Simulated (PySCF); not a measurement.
**C₆H₁₀BP: runs on many settings**

Which settings matter for C₆H₁₀BP (`C#CCB(P)C(=C)C`), and how do bad ones show?

The runs use PySCF 2.14.0, with density-fitted response routines of our own; the level of theory stands in each step. All values are computed, except where a source is named. Atoms are numbered from 0 throughout.

## 1. The starting structure

18 atoms, charge 0, multiplicity 1; geometry from: GFN2-xTB.

Bonds of the start (Å): C0–C1 1.20, C1–C2 1.45, C2–B3 1.59, B3–P4 1.89, B3–C5 1.55, C5–C6 1.34, C5–C7 1.51, C0–H8 1.05, C2–H9 1.09, C2–H10 1.09, P4–H11 1.38, P4–H12 1.38, C6–H13 1.08, C6–H14 1.08, C7–H15 1.09, C7–H16 1.09, C7–H17 1.09.

## 2. Nuclear shieldings: PBE0/pcSseg-1

Job settings and geometry (Å):

```
{"job": {"kind": "nmr", "xc": "PBE0", "basis": "pcSseg-1"}, "charge": 0, "multiplicity": 1}
C     -2.519613     1.556732    -0.946687
C     -2.004450     0.975793    -0.035150
C     -1.358129     0.248143     1.041263
B     -0.238988    -0.670566     0.374530
P     -0.729107    -2.417981    -0.141995
C      1.228349    -0.181038     0.227337
C      2.240936    -1.052392     0.204130
C      1.510045     1.296743     0.169208
H     -2.993728     2.083580    -1.719557
H     -0.962590     0.974756     1.755136
H     -2.125191    -0.341284     1.553829
H     -0.121553    -2.482801    -1.381022
H     -1.990666    -2.143651    -0.634763
H      2.065411    -2.116804     0.255190
H      3.274580    -0.743666     0.160794
H      0.873498     1.772867    -0.574743
H      1.290493     1.757183     1.131946
H      2.551944     1.490703    -0.075742
```

Level: GIAO PBE0/pcSseg-1 NMR shielding, non-relativistic, gas phase.

Run with:

```console
$ OMP_NUM_THREADS=1 python probes_run.py task.json out
```

The driver reads the jobs from task.json and runs them one after another.

What it wrote:

```text
coarse grid: 15432 points
cycle   1  E = -600.1610468356  dE =  8.792e-01  |g| = 4.494e-01  |ddm| = 3.911e+00
cycle   2  E = -600.1661882573  dE = -5.141e-03  |g| = 4.305e-01  |ddm| = 1.028e+00
cycle   3  E = -600.2162293091  dE = -5.004e-02  |g| = 7.213e-02  |ddm| = 5.255e-01
cycle   4  E = -600.2172747046  dE = -1.045e-03  |g| = 3.802e-02  |ddm| = 1.049e-01
cycle   5  E = -600.2176242567  dE = -3.496e-04  |g| = 9.311e-03  |ddm| = 3.564e-02
cycle   6  E = -600.2176479396  dE = -2.368e-05  |g| = 2.409e-03  |ddm| = 1.279e-02
cycle   7  E = -600.2176492451  dE = -1.305e-06  |g| = 8.082e-04  |ddm| = 2.913e-03
final grid: 144104 points
cycle   8  E = -600.2651657233  dE = -3.965e-05  |g| = 8.476e-03  |ddm| = 4.893e-02
cycle   9  E = -600.2651481170  dE =  1.761e-05  |g| = 1.167e-02  |ddm| = 2.023e-02
cycle  10  E = -600.2651831372  dE = -3.502e-05  |g| = 3.140e-03  |ddm| = 1.275e-02
cycle  11  E = -600.2651856059  dE = -2.469e-06  |g| = 2.586e-04  |ddm| = 2.309e-03
cycle  12  E = -600.2651856208  dE = -1.487e-08  |g| = 1.280e-04  |ddm| = 4.571e-04
cycle  13  E = -600.2651856248  dE = -4.003e-09  |g| = 4.412e-05  |ddm| = 1.539e-04
cycle  14  E = -600.2651856253  dE = -4.795e-10  |g| = 1.182e-05  |ddm| = 4.703e-05
converged SCF energy = -600.2651856253

GIAO shielding tensors (ppm)
atom      isotropic    diamagn.    paramagn.     s11        s22        s33       span
  0 C      110.704     258.911    -148.207     36.810     38.642    256.662    219.852
  1 C      102.815     265.967    -163.152      3.618     13.466    291.361    287.744
  2 C      171.224     250.542     -79.318    151.631    171.452    190.589     38.957
  3 B       20.500     191.120    -170.619    -59.874      3.596    117.779    177.653
  4 P      521.747     969.039    -447.291    465.119    493.622    606.502    141.383
  5 C       24.504     260.342    -235.837    -93.351     -6.237    173.101    266.451
  6 C       44.360     253.998    -209.638    -61.730     53.016    141.793    203.523
  7 C      162.934     247.879     -84.945    147.978    156.223    184.602     36.625
  8 H       30.407      35.090      -4.683     24.996     25.166     41.058     16.062
  9 H       29.163      29.631      -0.469     26.179     26.762     34.547      8.368
 10 H       29.039      27.967       1.072     25.700     27.053     34.363      8.663
 11 H       29.150      31.857      -2.707     24.445     27.195     35.809     11.365
 12 H       29.131      31.085      -1.954     24.293     28.064     35.036     10.743
 13 H       25.630      31.986      -6.356     22.077     24.634     30.181      8.104
 14 H       25.473      30.941      -5.468     22.557     24.971     28.892      6.335
 15 H       29.343      31.629      -2.286     24.782     29.686     33.562      8.781
 16 H       29.443      30.174      -0.731     25.397     28.725     34.208      8.811
 17 H       29.888      30.599      -0.711     25.956     28.747     34.962      9.006
```

Wall time 99 s (1 thread, shared host).

Shifts follow as δ = σ(reference) − σ, with reference shieldings (ppm) from runs at the same level and on the same kind of geometry: 1H TMS 31.72, 13C TMS 186.9, 31P H3PO4 318.4, 11B BF3·OEt2 100.1. The references are single molecules in the gas phase, so shifts against H2O, NH3, PH3, H3PO4 or CFCl3 are not on the usual liquid scales and can be off by tens of ppm. Atoms listed in one row are averaged.

| atoms | environment | σ (ppm) | δ (ppm) | δ scaled to CDCl3 |
| --- | --- | --- | --- | --- |
| C5 | fully substituted alkene carbon | 24.5 | 162.4 | 156.6 |
| C6 | terminal =CH2 carbon | 44.4 | 142.6 | 137.2 |
| C1 | alkyne carbon | 102.8 | 84.1 | 80.2 |
| C0 | terminal alkyne carbon | 110.7 | 76.2 | 72.5 |
| C7 | allylic methyl carbon | 162.9 | 24.0 | 21.5 |
| C2 | propargylic sp3 CH2 bonded to B | 171.2 | 15.7 | 13.4 |
| H14 | hydrogen on a terminal =CH2 carbon | 25.47 | 6.24 | 5.99 |
| H13 | hydrogen on a terminal =CH2 carbon | 25.63 | 6.09 | 5.84 |
| H9, H10 | hydrogen on a propargylic sp3 CH2 bonded to B | 29.10 | 2.62 | 2.57 |
| H11, H12 | hydrogen on a phosphorus bonded to B | 29.14 | 2.58 | – |
| H15, H16, H17 | hydrogen on an allylic methyl carbon | 29.56 | 2.16 | 2.14 |
| H8 | hydrogen on a terminal alkyne carbon | 30.41 | 1.31 | 1.34 |
| B3 | boron bonded to 2 C, P | 20.5 | 79.6 | – |
| P4 | phosphorus bonded to B, 2 H | 521.7 | -203.4 | – |

The scaled column applies a straight-line fit of computed shieldings to shifts measured in CDCl3 (root-mean-square error 0.16 ppm for H, 1.9 ppm for C).

Charges from the same density, by scheme (e):

| atoms | Mulliken | IAO | Hirshfeld | ESP fit |
| --- | --- | --- | --- | --- |
| C0 | -0.42 | -0.27 | -0.13 | -0.48 |
| C1 | 0.10 | -0.01 | -0.03 | 0.04 |
| C2 | -0.29 | -0.41 | -0.12 | -0.35 |
| B3 | 0.44 | 0.09 | 0.13 | 0.21 |
| P4 | -0.11 | 0.08 | 0.01 | -0.41 |
| C5 | -0.54 | -0.09 | -0.06 | 0.25 |
| C6 | -0.09 | -0.27 | -0.08 | -0.55 |
| C7 | -0.18 | -0.42 | -0.12 | -0.58 |

Mayer bond orders: C0–C1 2.56, C1–C2 1.07, C2–B3 0.92, B3–P4 1.18, B3–C5 0.94, C5–C6 1.94, C5–C7 1.06.

## 3. Excited states and response: PBE0/def2-SVPD

The job, as its differences from that of step 2:

```diff
@@ -1,2 +1,2 @@
-{"job": {"kind": "nmr", "xc": "PBE0", "basis": "pcSseg-1"}, "charge": 0, "multiplicity": 1}
+{"job": {"kind": "uv", "xc": "PBE0", "basis": "def2-SVPD", "nstates": 6, "ntriplets": 2}, "charge": 0, "multiplicity": 1}
 C     -2.519613     1.556732    -0.946687
```

With the program's defaults for keys left out, this is: TDDFT PBE0/def2-SVPD, vertical, gas phase, core orbitals frozen in the response.

What it wrote:

```text
coarse grid: 15432 points
cycle   1  E = -599.9018053816  dE =  8.155e-01  |g| = 4.274e-01  |ddm| = 9.395e+00
cycle   2  E = -599.9046003706  dE = -2.795e-03  |g| = 4.169e-01  |ddm| = 2.357e+00
cycle   3  E = -599.9536770899  dE = -4.908e-02  |g| = 7.467e-02  |ddm| = 9.709e-01
cycle   4  E = -599.9548564514  dE = -1.179e-03  |g| = 3.854e-02  |ddm| = 1.948e-01
cycle   5  E = -599.9552276295  dE = -3.712e-04  |g| = 1.030e-02  |ddm| = 7.832e-02
cycle   6  E = -599.9552565927  dE = -2.896e-05  |g| = 3.338e-03  |ddm| = 2.668e-02
cycle   7  E = -599.9552589069  dE = -2.314e-06  |g| = 1.623e-03  |ddm| = 6.874e-03
final grid: 144104 points
cycle   8  E = -600.0324961843  dE = -4.012e-05  |g| = 9.220e-03  |ddm| = 2.383e-01
cycle   9  E = -600.0324627364  dE =  3.345e-05  |g| = 1.442e-02  |ddm| = 3.953e-02
cycle  10  E = -600.0325172719  dE = -5.454e-05  |g| = 3.466e-03  |ddm| = 2.331e-02
cycle  11  E = -600.0325203601  dE = -3.088e-06  |g| = 2.276e-04  |ddm| = 5.320e-03
cycle  12  E = -600.0325203744  dE = -1.431e-08  |g| = 9.884e-05  |ddm| = 8.746e-04
cycle  13  E = -600.0325203773  dE = -2.923e-09  |g| = 2.205e-05  |ddm| = 2.937e-04
cycle  14  E = -600.0325203775  dE = -1.360e-10  |g| = 5.580e-06  |ddm| = 7.819e-05
converged SCF energy = -600.0325203775

Static polarisability (au): isotropic 111.321, principal 87.220 115.115 131.627

Singlet excitations
state   eV       nm        f      main configurations
  1   4.2903    289.0   0.08953   H->L 0.93
  2   4.7242    262.4   0.06487   H-1->L 0.94
  3   4.9143    252.3   0.00488   H-2->L 0.96
  4   5.4640    226.9   0.08165   H-3->L 0.82, H-4->L 0.10
  5   5.8451    212.1   0.04091   H-4->L 0.85, H-3->L 0.09
  6   6.3179    196.2   0.01288   H->L+1 0.95

Triplet excitations (Tamm-Dancoff, eV): 3.1746 3.9486
```

It took 2.1 min on 1 thread, shared host.

Frontier orbitals and where they lie:

| orbital | eV | atoms |
| --- | --- | --- |
| HOMO−3 | -8.16 | C5 25 %, C6 22 %, P4 12 % |
| HOMO−2 | -7.84 | C0 40 %, C1 38 %, C2 8 % |
| HOMO−1 | -7.61 | C0 35 %, C1 31 %, C2 8 % |
| HOMO | -7.04 | P4 44 %, C6 14 %, B3 12 % |
| LUMO | -1.80 | B3 30 %, C6 19 %, C5 14 % |
| LUMO+1 | 0.33 | B3 30 %, P4 12 %, C6 7 % |
| LUMO+2 | 0.77 | C5 14 %, P4 14 %, C6 11 % |

With each of the 6 states as a Gaussian band of 0.4 eV half-width at 1/e, the curve within the window shown has maxima at 279 nm (ε 4,800), 223 nm (ε 4,200) L/(mol cm). Beyond the last state computed it falls off for lack of states. The curve at chosen wavelengths:

| nm | ε (L/mol/cm) |
| --- | --- |
| 187 | 338 |
| 193 | 726 |
| 199 | 1274 |
| 205 | 2055 |
| 211 | 3001 |
| 217 | 3827 |
| 223 | 4184 |
| 228 | 4004 |
| 234 | 3425 |
| 240 | 2909 |
| 246 | 2806 |
| 252 | 3123 |
| 258 | 3647 |
| 264 | 4165 |
| 270 | 4557 |
| 276 | 4766 |
| 282 | 4753 |
| 288 | 4495 |
| 294 | 4009 |
| 299 | 3479 |
| 305 | 2775 |
| 311 | 2088 |
| 317 | 1487 |
| 323 | 1008 |
| 329 | 653 |
| 335 | 406 |

Ground-state properties from the same run:

| property | computed |
| --- | --- |
| dipole moment (D) | 0.97 |
| polarisability (Å³) | 16.50 |
| HOMO–LUMO gap (eV) | 5.24 |
| −ε(HOMO) (eV) | 7.04 |

## 4. Indirect couplings: mPW1PW91/IGLO-II

The job, as its differences from that of step 3:

```diff
@@ -1,2 +1,2 @@
-{"job": {"kind": "uv", "xc": "PBE0", "basis": "def2-SVPD", "nstates": 6, "ntriplets": 2}, "charge": 0, "multiplicity": 1}
+{"job": {"kind": "j", "xc": "mPW1PW91", "basis": "IGLO-II"}, "charge": 0, "multiplicity": 1}
 C     -2.519613     1.556732    -0.946687
```

With the program's defaults for keys left out, this is: mPW1PW91/IGLO-II indirect spin-spin coupling, non-relativistic, gas phase.

What it wrote:

```text
coarse grid: 15432 points
cycle   1  E = -600.7129536211  dE =  8.586e-01  |g| = 4.852e-01  |ddm| = 3.447e+00
cycle   2  E = -600.7179230336  dE = -4.969e-03  |g| = 4.478e-01  |ddm| = 7.845e-01
cycle   3  E = -600.7702148027  dE = -5.229e-02  |g| = 8.160e-02  |ddm| = 4.312e-01
cycle   4  E = -600.7713813504  dE = -1.167e-03  |g| = 4.998e-02  |ddm| = 1.014e-01
cycle   5  E = -600.7719866577  dE = -6.053e-04  |g| = 9.810e-03  |ddm| = 3.749e-02
cycle   6  E = -600.7720116105  dE = -2.495e-05  |g| = 3.125e-03  |ddm| = 1.198e-02
cycle   7  E = -600.7720138852  dE = -2.275e-06  |g| = 4.053e-04  |ddm| = 2.869e-03
final grid: 144104 points
cycle   8  E = -600.7678899367  dE = -7.730e-05  |g| = 6.451e-03  |ddm| = 3.189e-02
cycle   9  E = -600.7678863446  dE =  3.592e-06  |g| = 7.024e-03  |ddm| = 1.045e-02
cycle  10  E = -600.7678983430  dE = -1.200e-05  |g| = 1.687e-03  |ddm| = 6.686e-03
cycle  11  E = -600.7678989992  dE = -6.561e-07  |g| = 5.676e-04  |ddm| = 1.395e-03
cycle  12  E = -600.7678990762  dE = -7.701e-08  |g| = 1.354e-04  |ddm| = 4.330e-04
cycle  13  E = -600.7678990802  dE = -4.058e-09  |g| = 5.811e-05  |ddm| = 1.355e-04
cycle  14  E = -600.7678990810  dE = -7.940e-10  |g| = 1.333e-05  |ddm| = 4.466e-05
converged SCF energy = -600.7678990810

Indirect spin-spin couplings (Hz)
  i      j    bonds     total        FC       PSO       DSO        SD
  0 C    1 C    1    188.463   181.045     7.312     0.105         -
  0 C    2 C    2     10.203    10.600    -0.260    -0.137         -
  0 C    3 B    3      2.207     1.815     0.142    -0.035     0.284
  0 C    4 P    4      0.810     0.970     0.006    -0.044    -0.123
  0 C    5 C    4     -0.162    -0.143    -0.003    -0.016         -
  0 C    8 H    1    240.566   241.499    -1.432     0.499         -
  0 C    9 H    3      4.083     3.888     0.612    -0.417         -
  0 C   10 H    3      4.347     4.157     0.606    -0.415         -
  0 C   11 H    5      0.301     0.354     0.010    -0.064         -
  0 C   16 H    6     -0.153    -0.095     0.025    -0.083         -
  1 C    2 C    1     57.008    58.596    -1.813     0.225         -
  1 C    3 B    2     -6.005    -5.869    -0.067     0.105    -0.175
  1 C    4 P    3     10.155    10.033    -0.052     0.011     0.164
  1 C    5 C    3     -0.031    -0.057    -0.005     0.031         -
  1 C    8 H    2     47.833    43.317     5.704    -1.188         -
  1 C    9 H    2    -14.485   -14.398    -0.051    -0.037         -
  1 C   10 H    2    -15.609   -15.529    -0.047    -0.033         -
  1 C   11 H    4      1.328     1.337     0.040    -0.049         -
  1 C   12 H    4      0.997     0.890    -0.198     0.305         -
  1 C   13 H    5     -0.334    -0.327     0.142    -0.149         -
  1 C   14 H    5     -0.419    -0.410     0.172    -0.182         -
  1 C   16 H    5     -0.159    -0.211    -0.055     0.107         -
  1 C   17 H    5      0.162     0.153     0.177    -0.168         -
  2 C    3 B    1     46.330    47.199    -1.539     0.292     0.378
  2 C    4 P    2     10.577    11.591    -0.778     0.023    -0.259
  2 C    5 C    2      1.673     1.745    -0.126     0.053         -
  2 C    6 C    3      2.915     2.806     0.151    -0.043         -
  2 C    7 C    3      1.508     1.520    -0.045     0.033         -
  2 C    8 H    3      3.605     3.506     0.578    -0.479         -
  2 C    9 H    1    120.431   118.615     0.916     0.900         -
  2 C   10 H    1    118.634   116.775     0.966     0.893         -
  2 C   11 H    3      5.201     5.323     0.139    -0.261         -
  2 C   12 H    3      2.211     2.181    -0.158     0.188         -
  2 C   13 H    4     -0.173    -0.163     0.127    -0.137         -
  2 C   14 H    4      0.763     0.772     0.228    -0.237         -
  2 C   17 H    4      0.446     0.448     0.244    -0.246         -
  3 B    4 P    1     40.648    53.287   -13.307     0.241     0.427
  3 B    5 C    1     65.321    66.559    -1.945     0.328     0.379
  3 B    6 C    2      3.720     3.153     0.434     0.001     0.131
  3 B    7 C    2      3.425     3.439     0.013     0.025    -0.052
  3 B    8 H    4     -2.161    -2.146     0.247    -0.248    -0.013
  3 B    9 H    2     -6.815    -6.679    -0.182    -0.042     0.088
  3 B   10 H    2     -7.213    -7.017    -0.275    -0.015     0.094
  3 B   11 H    2     -4.129    -3.609    -0.529    -0.017     0.026
  3 B   12 H    2     -3.622    -3.123    -0.535     0.013     0.023
  3 B   13 H    3      6.731     6.759    -0.226     0.200    -0.002
  3 B   14 H    3     10.148    10.230     0.496    -0.493    -0.084
  3 B   15 H    3      2.410     2.411    -0.185     0.197    -0.014
  3 B   16 H    3      1.564     1.688    -0.154     0.052    -0.022
  3 B   17 H    3      6.762     6.716     0.454    -0.427     0.019
  4 P    5 C    2      4.555     4.836    -0.534     0.029     0.223
  4 P    6 C    3     17.726    18.443    -0.179     0.016    -0.554
  4 P    7 C    3      4.773     4.554     0.216    -0.069     0.071
  4 P    8 H    5     -0.366    -0.352     0.200    -0.246     0.031
  4 P    9 H    3      4.741     4.787     0.339    -0.433     0.048
  4 P   10 H    3     14.870    15.263    -0.305     0.153    -0.241
  4 P   11 H    1    201.953   195.300     6.718     0.416    -0.481
  4 P   12 H    1    204.146   197.324     6.854     0.420    -0.453
  4 P   14 H    4      1.549     1.943     0.377    -0.400    -0.371
  4 P   15 H    4     -1.145    -1.158     0.184    -0.183     0.012
  4 P   16 H    4     -1.415    -1.592     0.333    -0.304     0.148
  4 P   17 H    4      3.096     3.015     0.381    -0.354     0.054
  5 C    6 C    1     62.380    71.723    -9.526     0.184         -
  5 C    7 C    1     33.002    33.955    -1.168     0.215         -
  5 C    9 H    3      3.768     3.788    -0.211     0.191         -
  5 C   10 H    3      4.852     4.878     0.183    -0.209         -
  5 C   11 H    3      0.877     0.914    -0.198     0.160         -
  5 C   12 H    3      2.892     3.015     0.111    -0.234         -
  5 C   13 H    2      0.402     2.268    -1.504    -0.362         -
  5 C   14 H    2     -4.187    -2.305    -1.447    -0.435         -
  5 C   15 H    2     -6.621    -6.505    -0.083    -0.033         -
  5 C   16 H    2     -7.412    -7.455     0.085    -0.042         -
  5 C   17 H    2     -5.287    -4.957    -0.205    -0.126         -
  6 C    7 C    2      0.523     0.916    -0.358    -0.035         -
  6 C    9 H    4     -0.327    -0.360     0.196    -0.164         -
  6 C   10 H    4      0.414     0.446     0.203    -0.235         -
  6 C   11 H    4      0.680     0.676    -0.162     0.166         -
  6 C   12 H    4      2.270     2.389     0.220    -0.339         -
  6 C   13 H    1    144.556   143.969    -0.118     0.705         -
  6 C   14 H    1    146.413   145.953    -0.200     0.660         -
  6 C   15 H    3      7.582     7.730     0.256    -0.404         -
  6 C   16 H    3      5.732     5.887     0.163    -0.319         -
  6 C   17 H    3      8.275     8.659    -0.435     0.051         -
  7 C   12 H    4      0.377     0.409     0.156    -0.189         -
  7 C   13 H    3     12.292    12.401     0.363    -0.472         -
  7 C   14 H    3      8.844     9.001    -0.158     0.001         -
  7 C   15 H    1    119.552   117.955     0.867     0.730         -
  7 C   16 H    1    115.031   113.314     0.987     0.731         -
  7 C   17 H    1    119.386   117.814     0.863     0.710         -
  8 H    9 H    4     -4.680    -4.551     1.384    -1.513         -
  8 H   10 H    4     -5.018    -4.894     1.387    -1.511         -
  8 H   11 H    6     -0.323    -0.247     0.287    -0.363         -
  9 H   10 H    2    -15.555   -15.669     2.133    -2.019         -
  9 H   11 H    4     -0.742    -0.503     1.166    -1.405         -
  9 H   12 H    4      1.438     1.490     1.095    -1.147         -
  9 H   16 H    5      0.234    -0.032    -2.132     2.398         -
 10 H   11 H    4      0.865     1.277     1.084    -1.496         -
 10 H   12 H    4      0.216    -0.005    -1.000     1.220         -
 10 H   14 H    5      0.408     0.517     0.986    -1.095         -
 10 H   16 H    5      0.297     0.301     0.679    -0.682         -
 11 H   12 H    2     -7.755    -7.581     0.982    -1.156         -
 11 H   13 H    5     -0.274    -0.511    -1.207     1.445         -
 11 H   14 H    5     -0.607    -0.602     0.551    -0.555         -
 11 H   15 H    5     -0.167    -0.172    -0.002     0.007         -
 11 H   16 H    5     -0.486    -0.391     0.783    -0.877         -
 12 H   13 H    5     -0.452     0.032     1.038    -1.522         -
 12 H   16 H    5     -0.266    -0.142     0.694    -0.818         -
 12 H   17 H    5      0.430     0.576     0.837    -0.984         -
 13 H   14 H    2     -2.086    -2.150     3.226    -3.162         -
 13 H   15 H    4     -2.153    -1.995     1.486    -1.645         -
 13 H   16 H    4     -3.826    -3.670     1.422    -1.578         -
 13 H   17 H    4     -0.308    -0.114     1.399    -1.593         -
 14 H   15 H    4     -2.747    -2.590     1.161    -1.318         -
 14 H   16 H    4     -3.858    -3.706     0.720    -0.872         -
 14 H   17 H    4     -0.429    -0.502    -1.554     1.626         -
 15 H   16 H    2    -18.563   -18.596     2.282    -2.249         -
 15 H   17 H    2    -12.968   -12.941     2.459    -2.486         -
 16 H   17 H    2    -14.463   -14.451     2.433    -2.445         -
```

Wall time 3.1 min (1 thread, shared host).

A choice of the couplings up to four bonds, sorted by the number of bonds, with means over like pairs; isotopes 11B, 13C, 1H, 31P:

| pair | bonds | J (Hz) | Fermi contact (Hz) | dihedral (°) |
| --- | --- | --- | --- | --- |
| C0–H8 | 1 | 240.6 | 241.5 | – |
| P4–H11 | 1 | 203.0 | 196.3 | – |
| C0–C1 | 1 | 188.5 | 181.0 | – |
| C6–H14 | 1 | 146.4 | 146.0 | – |
| C6–H13 | 1 | 144.6 | 144.0 | – |
| C2–H9 | 1 | 119.5 | 117.7 | – |
| C7–H15 | 1 | 118.0 | 116.4 | – |
| B3–C5 | 1 | 65.3 | 66.6 | – |
| C5–C6 | 1 | 62.4 | 71.7 | – |
| C1–H8 | 2 | 47.8 | 43.3 | – |
| H9–H10 | 2 | -15.6 | -15.7 | – |
| H15–H16 | 2 | -15.3 | -15.3 | – |
| C1–H9 | 2 | -15.0 | -15.0 | – |
| C2–P4 | 2 | 10.6 | 11.6 | – |
| C0–C2 | 2 | 10.2 | 10.6 | – |
| H11–H12 | 2 | -7.8 | -7.6 | – |
| B3–H9 | 2 | -7.0 | -6.8 | – |
| C5–H15 | 2 | -6.4 | -6.3 | – |
| P4–C6 | 3 | 17.7 | 18.4 | -24 |
| C7–H13 | 3 | 12.3 | 12.4 | 179 |
| C1–P4 | 3 | 10.2 | 10.0 | -91 |
| B3–H14 | 3 | 10.1 | 10.2 | -176 |
| P4–H9 | 3 | 9.8 | 10.0 | – |
| C7–H14 | 3 | 8.8 | 9.0 | 1 |
| C6–H15 | 3 | 7.2 | 7.4 | – |
| B3–H13 | 3 | 6.7 | 6.8 | 2 |
| P4–C7 | 3 | 4.8 | 4.6 | 158 |
| H8–H9 | 4 | -4.8 | -4.7 | – |
| H14–H15 | 4 | -2.3 | -2.3 | – |
| B3–H8 | 4 | -2.2 | -2.1 | – |
| H13–H15 | 4 | -2.1 | -1.9 | – |
| P4–H14 | 4 | 1.5 | 1.9 | – |
| C6–H11 | 4 | 1.5 | 1.5 | – |
| C1–H11 | 4 | 1.2 | 1.1 | – |

The spin-dipole term was solved for some atoms only; pairs without it lack that part.

Quadrupole couplings from the field gradients of the same density:

| atom | isotope | eQq/h (MHz) | η |
| --- | --- | --- | --- |
| B3 | 11B | 4.776 | 0.16 |

Shifts (PBE0/pcSseg-1, scaled to CDCl3 for protons on carbon, raw for the others) and these couplings together give the proton spectrum at 600 MHz below. Couplings to quadrupolar nuclei are left out.

1H NMR δ 5.99 (quint of d, J = 2.3, 1.5 Hz, 1H), 5.84 (quint, J = 2.1 Hz, 1H), 2.58 (d, J = 203.0 Hz, 2H), 2.57 (dd, J = 9.8, 4.8 Hz, 2H), 2.14 (t, J = 2.2 Hz, 3H), 1.34 (t, J = 4.8 Hz, 1H). The letters are first-order; like nuclei with unlike couplings give more lines.

## 5. Indirect couplings: KT2/STO-3G

The job, as its differences from that of step 4:

```diff
@@ -1,2 +1,2 @@
-{"job": {"kind": "j", "xc": "mPW1PW91", "basis": "IGLO-II"}, "charge": 0, "multiplicity": 1}
+{"job": {"kind": "j", "xc": "KT2", "basis": "STO-3G", "scf": {"guess": "1e", "max_cycle": 69}}, "charge": 0, "multiplicity": 3}
 C     -2.519613     1.556732    -0.946687
```

Level: KT2/STO-3G.

What it wrote:

```text
NotImplementedError: this response code serves closed shells only; the SCF ended at -601.17465571 Eh with <S^2> = 2.0068
```

It took 62 s on 1 thread, shared host.

Diagnosis: The input makes an open shell, and this response code serves closed shells alone. Cure: restore the closed-shell charge and spin, or use an unrestricted response code.

[end of part 1 of 2]
